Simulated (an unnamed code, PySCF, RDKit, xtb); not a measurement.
# CH7FN2Si: a search for the lowest isomer, part 2 of 2

Task: start from the formula CH7FN2Si, draw up candidate structures, narrow them down in stages, and characterise the one that lies lowest at 400 K.

xtb, the unnamed code and PySCF; isolated molecules.

### Step 11. c233a at CCSD(T)/def2-SVP

File input.yaml:

```yaml
crystal:
  periodic: [false, false, false]
  atoms:
    - {symbol: C, position_ang: [0.564020, -0.394368, 0.863026]}
    - {symbol: F, position_ang: [-1.523963, -1.918875, -0.806264]}
    - {symbol: N, position_ang: [0.874223, -0.889374, -0.456445]}
    - {symbol: N, position_ang: [0.301810, -1.848628, -2.974836]}
    - {symbol: Si, position_ang: [0.019627, -2.099478, -1.311576]}
    - {symbol: H, position_ang: [-0.470909, -0.663637, 1.118077]}
    - {symbol: H, position_ang: [0.630078, 0.706412, 0.912557]}
    - {symbol: H, position_ang: [1.219725, -0.804238, 1.654207]}
    - {symbol: H, position_ang: [1.792849, -0.637605, -0.802170]}
    - {symbol: H, position_ang: [0.316009, -3.534367, -1.049134]}
    - {symbol: H, position_ang: [0.181977, -0.935755, -3.398191]}
    - {symbol: H, position_ang: [0.187625, -2.598956, -3.645319]}
basis:
  gaussian:
    orbitals: def2-SVP
correlation:
  method: ccsd_t
  frozen_orbitals: {Si: 5, H: 0, F: 1, "N": 1, C: 1}
```

Command:

```
$ dft run input.yaml --threads 2 --pin off --max-ram 4350MiB --events-out events.jsonl --progress --plain --runs-dir runs
```

What it wrote, shortened:

```text
Warning: RAYON_NUM_THREADS=2 ignored (pool sized by the plan → 2); use --threads N
Functional definition: HF
  name "HF"
[...]
1089 factors; integrals over basis functions are off by at most 1.3e-3 eV
[...]
mean field -14668.34441867 eV, -539.0517148251 hartree, gradient 1.7e-6 eV, S^2 0.000000; 0 other end points of the search recorded, 0 dependent functions left out
9 core orbitals not correlated: weight in the atoms' cores, before any rotation towards them, 1.000 or more for the frozen orbitals, at most 0.000 for the correlated occupied ones
reference -14668.34441867 eV, -539.0517148251 hartree; 16, 16 occupied and 84, 84 virtual orbitals, 1089 factors
second order -20.80022558 eV of doubles, -0.00000000 eV of singles
cycle   1  -21.48100437 eV  change   -6.8e-1 eV  update   9.3e-2
[...]
cycle   9  -22.07305495 eV  change    1.0e-6 eV  update   1.2e-5
perturbative correction -0.50182981 eV, -0.0184419052 hartree
Total energy: -14690.91930342 eV, -539.8813265380 hartree
```

Run time: 11 s. Hardware: 2 threads of Arm Neoverse V1, shared host.

### Step 12. The ranking

Energies in kcal/mol from c973a; G adds the thermal terms to the CCSD(T)/def2-SVP + MP2/def2-TZVPP - MP2/def2-SVP energy. The columns left of the relaxed level are at the tight-binding geometries.

| label | SMILES | spin | GFN2-xTB | HF/STO-3G | r2SCAN-D4/def2-SVP | PBE0-D3(BJ)/def2-SVP | HF/def2-SVP | MP2/def2-SVP | CCSD(T)/def2-SVP + MP2/def2-TZVPP - MP2/def2-SVP | G | share at equilibrium | T1 |
| --- | --- | --- | --- | --- | --- | --- | --- | --- | --- | --- | --- | --- |
| c973a | C[Si](N)(N)F | singlet | 0.0 | 0.0 | 0.0 | 0.0 | 0.0 | 0.0 | 0.0 | 0.0 | 100.0 % | 0.010 |
| c233b | CN[Si@H](N)F | singlet | -7.5 | 15.9 | 19.6 | 18.1 | 16.7 | 17.7 | 20.5 | 21.1 | < 0.1 % | 0.010 |
| c233a | CN[Si@H](N)F | singlet | -7.5 | 15.3 | 19.5 | 18.0 | 16.6 | 17.5 | 20.7 | 21.4 | < 0.1 % | 0.010 |

Lowest found: c973a, `C[Si](N)(N)F`, a singlet of point group C1. Bond lengths: C1–Si5 1.863 Å, F2–Si5 1.637 Å, N3–Si5 1.710 Å, N4–Si5 1.715 Å, C1–H6 1.102 Å, C1–H7 1.101 Å, C1–H8 1.101 Å, N3–H9 1.013 Å, N3–H10 1.013 Å, N4–H11 1.012 Å, N4–H12 1.012 Å. Some angles: C1–Si5–F2 105.0°, C1–Si5–N3 108.4°, C1–Si5–N4 118.9°, F2–Si5–N3 114.7°, F2–Si5–N4 103.1°, N3–Si5–N4 107.0°, Si5–C1–H6 111.3°, Si5–C1–H7 110.4°, Si5–C1–H8 111.4°, Si5–N3–H9 120.1°.

```xyz
12

C    -0.6605    2.7840   -0.3467
F     1.8742    2.0691    0.5425
N    -0.1934    0.1754    0.8315
N     1.1738    0.6030   -1.5205
Si    0.5472    1.3826   -0.1273
H    -0.9646    3.2063    0.6245
H    -0.2035    3.5972   -0.9310
H    -1.5680    2.4523   -0.8740
H     0.2955   -0.6908    1.0255
H    -0.8423    0.4145    1.5712
H     0.5927    0.0069   -2.0956
H     1.9368    1.0135   -2.0440
```

### Step 13. Density, orbitals and dipole (PBE0/def2-TZVPD)

File input.yaml:

```yaml
crystal:
  periodic: [false, false, false]
  atoms:
    - {symbol: C, position_ang: [-0.660538, 2.783960, -0.346686]}
    - {symbol: F, position_ang: [1.874208, 2.069137, 0.542534]}
    - {symbol: "N", position_ang: [-0.193440, 0.175444, 0.831493]}
    - {symbol: "N", position_ang: [1.173785, 0.603027, -1.520515]}
    - {symbol: Si, position_ang: [0.547185, 1.382595, -0.127279]}
    - {symbol: H, position_ang: [-0.964572, 3.206285, 0.624469]}
    - {symbol: H, position_ang: [-0.203477, 3.597205, -0.930990]}
    - {symbol: H, position_ang: [-1.567974, 2.452326, -0.873952]}
    - {symbol: H, position_ang: [0.295506, -0.690791, 1.025476]}
    - {symbol: H, position_ang: [-0.842287, 0.414482, 1.571162]}
    - {symbol: H, position_ang: [0.592669, 0.006907, -2.095628]}
    - {symbol: H, position_ang: [1.936821, 1.013464, -2.044028]}
basis:
  gaussian:
    orbitals: def2-TZVPD
hamiltonian:
  xc: {name: PBE0}
output: {forces: true, orbitals: {seedname: orbitals}}
```

Command:

```
$ dft run input.yaml --threads 2 --pin off --max-ram 4350MiB --events-out events.jsonl --progress --plain --runs-dir runs
```

What it wrote, shortened:

```text
Warning: RAYON_NUM_THREADS=2 ignored (pool sized by the plan → 2); use --threads N
[... 2 set-up lines as earlier in the session ...]
[...]
1382 factors; their error is unknown
[...]
mean field -14722.55415360 eV, -541.0438858392 hartree, gradient 6.3e-6 eV, S^2 0.000000; 0 other end points of the search recorded, 0 dependent functions left out
[...]
reference -14722.55419768 eV, -541.0438874592 hartree; 25, 25 occupied and 232, 232 virtual orbitals, 1382 factors
[...]
Atom 7 at    -1.567974     2.452326    -0.873952 Å, force     0.229382     0.076118     0.125778 eV/Å
Atom 8 at     0.295506    -0.690791     1.025476 Å, force    -0.143705     0.222059    -0.035051 eV/Å
Atom 9 at    -0.842287     0.414482     1.571162 Å, force     0.179200    -0.065997    -0.196311 eV/Å
Atom 10 at     0.592669     0.006907    -2.095628 Å, force     0.156134     0.164306     0.146945 eV/Å
Atom 11 at     1.936821     1.013464    -2.044028 Å, force    -0.207888    -0.114811     0.133196 eV/Å
Dipole moment:    -0.318182    -0.169055    -0.163136 e Å
```

Run time: 9.9 s. Hardware: 2 threads of Arm Neoverse V1, shared host; peak memory 0.75 GiB.

### Step 14. Frequencies after a tight-binding relaxation (GFN2-xTB)

File start.xyz:

```xyz
12
c973a
C     -0.660538     2.783960    -0.346686
F      1.874208     2.069137     0.542534
N     -0.193440     0.175444     0.831493
N      1.173785     0.603027    -1.520515
Si     0.547185     1.382595    -0.127279
H     -0.964572     3.206285     0.624469
H     -0.203477     3.597205    -0.930990
H     -1.567974     2.452326    -0.873952
H      0.295506    -0.690791     1.025476
H     -0.842287     0.414482     1.571162
H      0.592669     0.006907    -2.095628
H      1.936821     1.013464    -2.044028
```

Command:

```
$ xtb start.xyz --gfn 2 --ohess tight
```

What it wrote, shortened:

```text
[...]
         ::                     SUMMARY                     ::
         :::::::::::::::::::::::::::::::::::::::::::::::::::::
         :: total energy             -18.100546723833 Eh    ::
         :: gradient norm              0.000127688137 Eh/a0 ::
         :: HOMO-LUMO gap              7.319600352518 eV    ::
         ::.................................................::
         :: SCC energy               -18.287040857476 Eh    ::
         :: -> isotropic ES            0.054785714360 Eh    ::
         :: -> anisotropic ES          0.005250569750 Eh    ::
         :: -> anisotropic XC          0.005220865566 Eh    ::
         :: -> dispersion             -0.006534458485 Eh    ::
         :: repulsion energy           0.186494133643 Eh    ::
         :: add. restraining           0.000000000000 Eh    ::
         :: total charge              -0.000000000000 e     ::
         :::::::::::::::::::::::::::::::::::::::::::::::::::::
[...]
          | TOTAL ENERGY              -18.100546723844 Eh   |
          | TOTAL ENTHALPY            -18.000533350365 Eh   |
          | TOTAL FREE ENERGY         -18.041977023964 Eh   |
          | GRADIENT NORM               0.000127629193 Eh/α |
[...]
```

### Step 15. Electronic excitations (TD-PBE0/def2-SVPD)

An in-house driver calls PySCF's response routines at TD-PBE0/def2-SVPD; it has no typed input.

What it wrote:

```text
coarse grid: 10264 points
cycle   1  E = -540.4955781121  dE =  2.838e-01  |g| = 7.115e-01  |ddm| = 4.220e+00
cycle   2  E = -540.4260689545  dE =  6.951e-02  |g| = 9.504e-01  |ddm| = 1.936e+00
cycle   3  E = -540.5983176316  dE = -1.722e-01  |g| = 7.284e-02  |ddm| = 1.074e+00
cycle   4  E = -540.5992389100  dE = -9.213e-04  |g| = 2.689e-02  |ddm| = 9.012e-02
cycle   5  E = -540.5993918511  dE = -1.529e-04  |g| = 5.668e-03  |ddm| = 3.335e-02
cycle   6  E = -540.5993974952  dE = -5.644e-06  |g| = 2.154e-03  |ddm| = 7.985e-03
final grid: 94328 points
cycle   7  E = -540.6565710271  dE = -1.493e-05  |g| = 8.993e-03  |ddm| = 5.820e-02
cycle   8  E = -540.6565552264  dE =  1.580e-05  |g| = 1.253e-02  |ddm| = 2.613e-02
cycle   9  E = -540.6565888077  dE = -3.358e-05  |g| = 7.737e-04  |ddm| = 1.478e-02
cycle  10  E = -540.6565889261  dE = -1.184e-07  |g| = 1.148e-04  |ddm| = 7.384e-04
cycle  11  E = -540.6565889278  dE = -1.643e-09  |g| = 6.364e-05  |ddm| = 2.227e-04
cycle  12  E = -540.6565889286  dE = -8.540e-10  |g| = 9.713e-06  |ddm| = 6.652e-05
converged SCF energy = -540.6565889286

Static polarisability (au): isotropic 54.006, principal 49.295 54.793 57.930

Singlet excitations
state   eV       nm        f      main configurations
  1   6.6308    187.0   0.06207   H->L 0.93
  2   6.9197    179.2   0.04946   H-1->L 0.92
  3   7.6905    161.2   0.00209   H->L+1 0.88
  4   7.9841    155.3   0.00341   H-1->L+1 0.82, H-1->L+2 0.08
  5   8.1499    152.1   0.01003   H->L+2 0.81
  6   8.3260    148.9   0.00289   H-1->L+2 0.73
  7   8.4245    147.2   0.00734   H->L+4 0.42, H->L+5 0.31
  8   8.5282    145.4   0.01856   H->L+3 0.69, H->L+4 0.15

Triplet excitations (Tamm-Dancoff, eV): 6.3030 6.5874 7.5108
```

The roots found:

| excited state | energy (eV) | strength |
| --- | --- | --- |
| 1 | 6.631 | 0.0621 |
| 2 | 6.920 | 0.0495 |
| 3 | 7.691 | 0.0021 |
| 4 | 7.984 | 0.0034 |
| 5 | 8.150 | 0.0100 |
| 6 | 8.326 | 0.0029 |
| 7 | 8.425 | 0.0073 |
| 8 | 8.528 | 0.0186 |

### Step 16. NMR shieldings (GIAO PBE0/pcSseg-1)

An in-house driver calls PySCF's response routines at GIAO PBE0/pcSseg-1; it has no typed input.

What it wrote:

```text
coarse grid: 10264 points
cycle   1  E = -540.7407241703  dE =  3.247e-01  |g| = 7.593e-01  |ddm| = 2.997e+00
cycle   2  E = -540.6809503545  dE =  5.977e-02  |g| = 9.882e-01  |ddm| = 1.146e+00
cycle   3  E = -540.8498928258  dE = -1.689e-01  |g| = 7.121e-02  |ddm| = 6.609e-01
cycle   4  E = -540.8507100716  dE = -8.172e-04  |g| = 2.830e-02  |ddm| = 6.191e-02
cycle   5  E = -540.8508608416  dE = -1.508e-04  |g| = 5.396e-03  |ddm| = 2.072e-02
cycle   6  E = -540.8508655431  dE = -4.701e-06  |g| = 2.192e-03  |ddm| = 4.855e-03
final grid: 94328 points
cycle   7  E = -540.8775415817  dE = -1.868e-05  |g| = 9.205e-03  |ddm| = 1.473e-02
cycle   8  E = -540.8775283990  dE =  1.318e-05  |g| = 1.236e-02  |ddm| = 1.385e-02
cycle   9  E = -540.8775590893  dE = -3.069e-05  |g| = 7.607e-04  |ddm| = 7.833e-03
cycle  10  E = -540.8775591873  dE = -9.798e-08  |g| = 1.889e-04  |ddm| = 5.773e-04
cycle  11  E = -540.8775591923  dE = -5.065e-09  |g| = 5.369e-05  |ddm| = 1.253e-04
cycle  12  E = -540.8775591927  dE = -4.229e-10  |g| = 2.003e-05  |ddm| = 4.884e-05
converged SCF energy = -540.8775591927

GIAO shielding tensors (ppm)
atom      isotropic    diamagn.    paramagn.     s11        s22        s33       span
  0 C      186.417     255.720     -69.304    180.868    184.774    193.608     12.740
  1 F      315.772     470.144    -154.372    271.922    303.204    372.190    100.268
  2 N      231.415     321.273     -89.858    204.179    221.087    268.979     64.800
  3 N      244.587     319.016     -74.429    207.178    256.479    270.105     62.926
  4 Si     368.255     879.291    -511.036    341.740    366.187    396.837     55.098
  5 H       31.160      29.452       1.707     26.880     28.781     37.819     10.938
  6 H       31.214      27.489       3.725     27.131     28.512     37.999     10.868
  7 H       31.324      31.445      -0.121     27.315     28.847     37.810     10.496
  8 H       30.399      33.185      -2.786     23.630     26.003     41.564     17.934
  9 H       30.606      32.541      -1.935     23.860     27.029     40.929     17.069
 10 H       30.936      32.811      -1.875     23.862     26.818     42.129     18.268
 11 H       30.838      29.637       1.200     23.776     26.476     42.262     18.486
```

Isotropic shieldings, averaged over atoms that the bond graph makes equivalent (absolute, not shifts):

| atoms | shielding (ppm) |
| --- | --- |
| C1 | 186.4 |
| F2 | 315.8 |
| N3, N4 | 238.0 |
| Si5 | 368.3 |
| H6, H7, H8 | 31.23 |
| H9, H10, H11, H12 | 30.69 |

### Step 17. The cation at the same geometry (PBE0/def2-TZVPD)

Edit input.yaml of step 13 so:

```diff
@@ -1 +1,3 @@
+basis:
+  gaussian: {orbitals: def2-TZVPD}
 crystal:
@@ -15,7 +17,4 @@
     - {symbol: H, position_ang: [1.936821, 1.013464, -2.044028]}
-basis:
-  gaussian:
-    orbitals: def2-TZVPD
-hamiltonian:
-  xc: {name: PBE0}
-output: {forces: true, orbitals: {seedname: orbitals}}
+hamiltonian: {xc: {name: PBE0}}
+magnetization: {spin_polarized: true, initial_magnetization: 1}
+total_charge: 1
```

Command:

```
$ dft run input.yaml --threads 2 --pin off --max-ram 4350MiB --events-out events.jsonl --progress --plain --runs-dir runs
```

What it wrote, shortened:

```text
Warning: RAYON_NUM_THREADS=2 ignored (pool sized by the plan → 2); use --threads N
[... 2 set-up lines as earlier in the session ...]
[...]
1382 factors; their error is unknown
[...]
mean field -14712.91125871 eV, -540.6895159883 hartree, gradient 2.1e-5 eV, S^2 0.760805; 2 other end points of the search recorded, 0 dependent functions left out
reference -14712.91129797 eV, -540.6895174311 hartree; 25, 24 occupied and 232, 233 virtual orbitals, 1382 factors
Total energy: -14712.91129797 eV, -540.6895174311 hartree
```

It took 32 s on 2 threads of Arm Neoverse V1, shared host; peak memory 0.92 GiB.

Difference from the parent: 9.64 eV.

### Step 18. The anion at the same geometry (PBE0/def2-TZVPD)

Edit input.yaml of step 17 so:

```diff
@@ -7,4 +7,4 @@
     - {symbol: F, position_ang: [1.874208, 2.069137, 0.542534]}
-    - {symbol: "N", position_ang: [-0.193440, 0.175444, 0.831493]}
-    - {symbol: "N", position_ang: [1.173785, 0.603027, -1.520515]}
+    - {symbol: N, position_ang: [-0.193440, 0.175444, 0.831493]}
+    - {symbol: N, position_ang: [1.173785, 0.603027, -1.520515]}
     - {symbol: Si, position_ang: [0.547185, 1.382595, -0.127279]}
@@ -17,4 +17,5 @@
     - {symbol: H, position_ang: [1.936821, 1.013464, -2.044028]}
-hamiltonian: {xc: {name: PBE0}}
 magnetization: {spin_polarized: true, initial_magnetization: 1}
-total_charge: 1
+scf: {lower_state_search: off}
+total_charge: -1
+hamiltonian: {xc: pbe0}
```

Command:

```
$ dft run input.yaml --threads 2 --pin off --max-ram 4350MiB --events-out events.jsonl --progress --plain --runs-dir runs
```

What it wrote, shortened:

```text
Warning: RAYON_NUM_THREADS=2 ignored (pool sized by the plan → 2); use --threads N
[... 2 set-up lines as earlier in the session ...]
[...]
1382 factors; their error is unknown
[...]
mean field -14721.58830424 eV, -541.0083915299 hartree, gradient 3.4e-6 eV, S^2 0.750271; 0 other end points of the search recorded, 0 dependent functions left out
reference -14721.58834347 eV, -541.0083929717 hartree; 26, 25 occupied and 231, 232 virtual orbitals, 1382 factors
Total energy: -14721.58834347 eV, -541.0083929717 hartree
Checks for a lower state left out: stability, starts, cluster_reference, orbital_swaps, neighbouring_geometries, increment
```

Run time: 12 s. Hardware: 2 threads of Arm Neoverse V1, shared host; peak memory 0.83 GiB.

Parent less the species with the added electron: -0.97 eV. The extra electron isn't bound at this geometry, so the number measures the basis, not the molecule.

### Step 19. The triplet at the same geometry (PBE0/def2-TZVPD)

File input.yaml:

```yaml
basis:
  gaussian:
    orbitals: def2-TZVPD
crystal:
  periodic: [false, false, false]
  atoms:
    - {symbol: C, position_ang: [-0.660538, 2.783960, -0.346686]}
    - {symbol: F, position_ang: [1.874208, 2.069137, 0.542534]}
    - {symbol: "N", position_ang: [-0.193440, 0.175444, 0.831493]}
    - {symbol: "N", position_ang: [1.173785, 0.603027, -1.520515]}
    - {symbol: Si, position_ang: [0.547185, 1.382595, -0.127279]}
    - {symbol: H, position_ang: [-0.964572, 3.206285, 0.624469]}
    - {symbol: H, position_ang: [-0.203477, 3.597205, -0.930990]}
    - {symbol: H, position_ang: [-1.567974, 2.452326, -0.873952]}
    - {symbol: H, position_ang: [0.295506, -0.690791, 1.025476]}
    - {symbol: H, position_ang: [-0.842287, 0.414482, 1.571162]}
    - {symbol: H, position_ang: [0.592669, 0.006907, -2.095628]}
    - {symbol: H, position_ang: [1.936821, 1.013464, -2.044028]}
magnetization:
  spin_polarized: true
  initial_magnetization: 2
hamiltonian:
  xc: {name: PBE0}
```

Command:

```
$ dft run input.yaml --threads 2 --pin off --max-ram 4350MiB --events-out events.jsonl --progress --plain --runs-dir runs
```

What it wrote, shortened:

```text
Warning: RAYON_NUM_THREADS=2 ignored (pool sized by the plan → 2); use --threads N
[... 2 set-up lines as earlier in the session ...]
[...]
1382 factors; their error is unknown
[...]
mean field -14716.50949530 eV, -540.8217487437 hartree, gradient 2.6e-5 eV, S^2 2.004605; 2 other end points of the search recorded, 0 dependent functions left out
reference -14716.50954721 eV, -540.8217506517 hartree; 26, 24 occupied and 231, 233 virtual orbitals, 1382 factors
Total energy: -14716.50954721 eV, -540.8217506517 hartree
```

It took 20 s on 2 threads of Arm Neoverse V1, shared host; peak memory 0.89 GiB.

It lies 6.04 eV above the singlet.

### Step 20. Outcome

The summary covers parts 1 to 2.

| quantity | value |
| --- | --- |
| lowest structure found | C[Si](N)(N)F, singlet, C1 |
| next finalist | CN[Si@H](N)F, singlet, 21.1 kcal/mol higher in G |
| share at equilibrium, among the finalists | 100.0 % |
| funnel | 126 starts, 114 minima at GFN2-xTB, 16 screening runs, 3 relaxed, 3 ranked |
| harmonic wavenumbers, lowest and highest (PBE0-D3(BJ)/def2-SVP) | 142 and 3738 cm⁻¹ |
| rotational constants, same geometry | 0.1253, 0.1191, 0.1078 cm⁻¹ |
| dipole moment (PBE0/def2-TZVPD) | 1.90 D |
| HOMO energy (PBE0/def2-TZVPD) | -7.51 eV |
| LUMO energy (PBE0/def2-TZVPD) | -0.01 eV |
| HOMO–LUMO gap (PBE0/def2-TZVPD) | 7.50 eV |
| lowest excitation (TD-PBE0/def2-SVPD) | 6.63 eV (f = 0.062) |
| lowest triplet excitation, same level, Tamm-Dancoff | 6.30 eV |
| vertical ionisation energy | 9.64 eV |
| vertical electron affinity | -0.97 eV (unbound: the value depends on the basis) |
| vertical triplet less singlet | +6.04 eV |

In words: The lowest structure found is `C[Si](N)(N)F`. Among the finalists first place is clear (21.1 kcal/mol); structures outside the list aren't covered. HF/STO-3G, r2SCAN-D4/def2-SVP, PBE0-D3(BJ)/def2-SVP, HF/def2-SVP and MP2/def2-SVP already put its bonding pattern lowest among the structures in one piece; GFN2-xTB favours the singlet CN[Si@H](N)F. 3 minima inside the window were never screened. The search is not exhaustive (a finite list of starts, one conformer a finalist), so a lower isomer can't be ruled out. Patterns outside the rules of the enumeration were met only by chance.
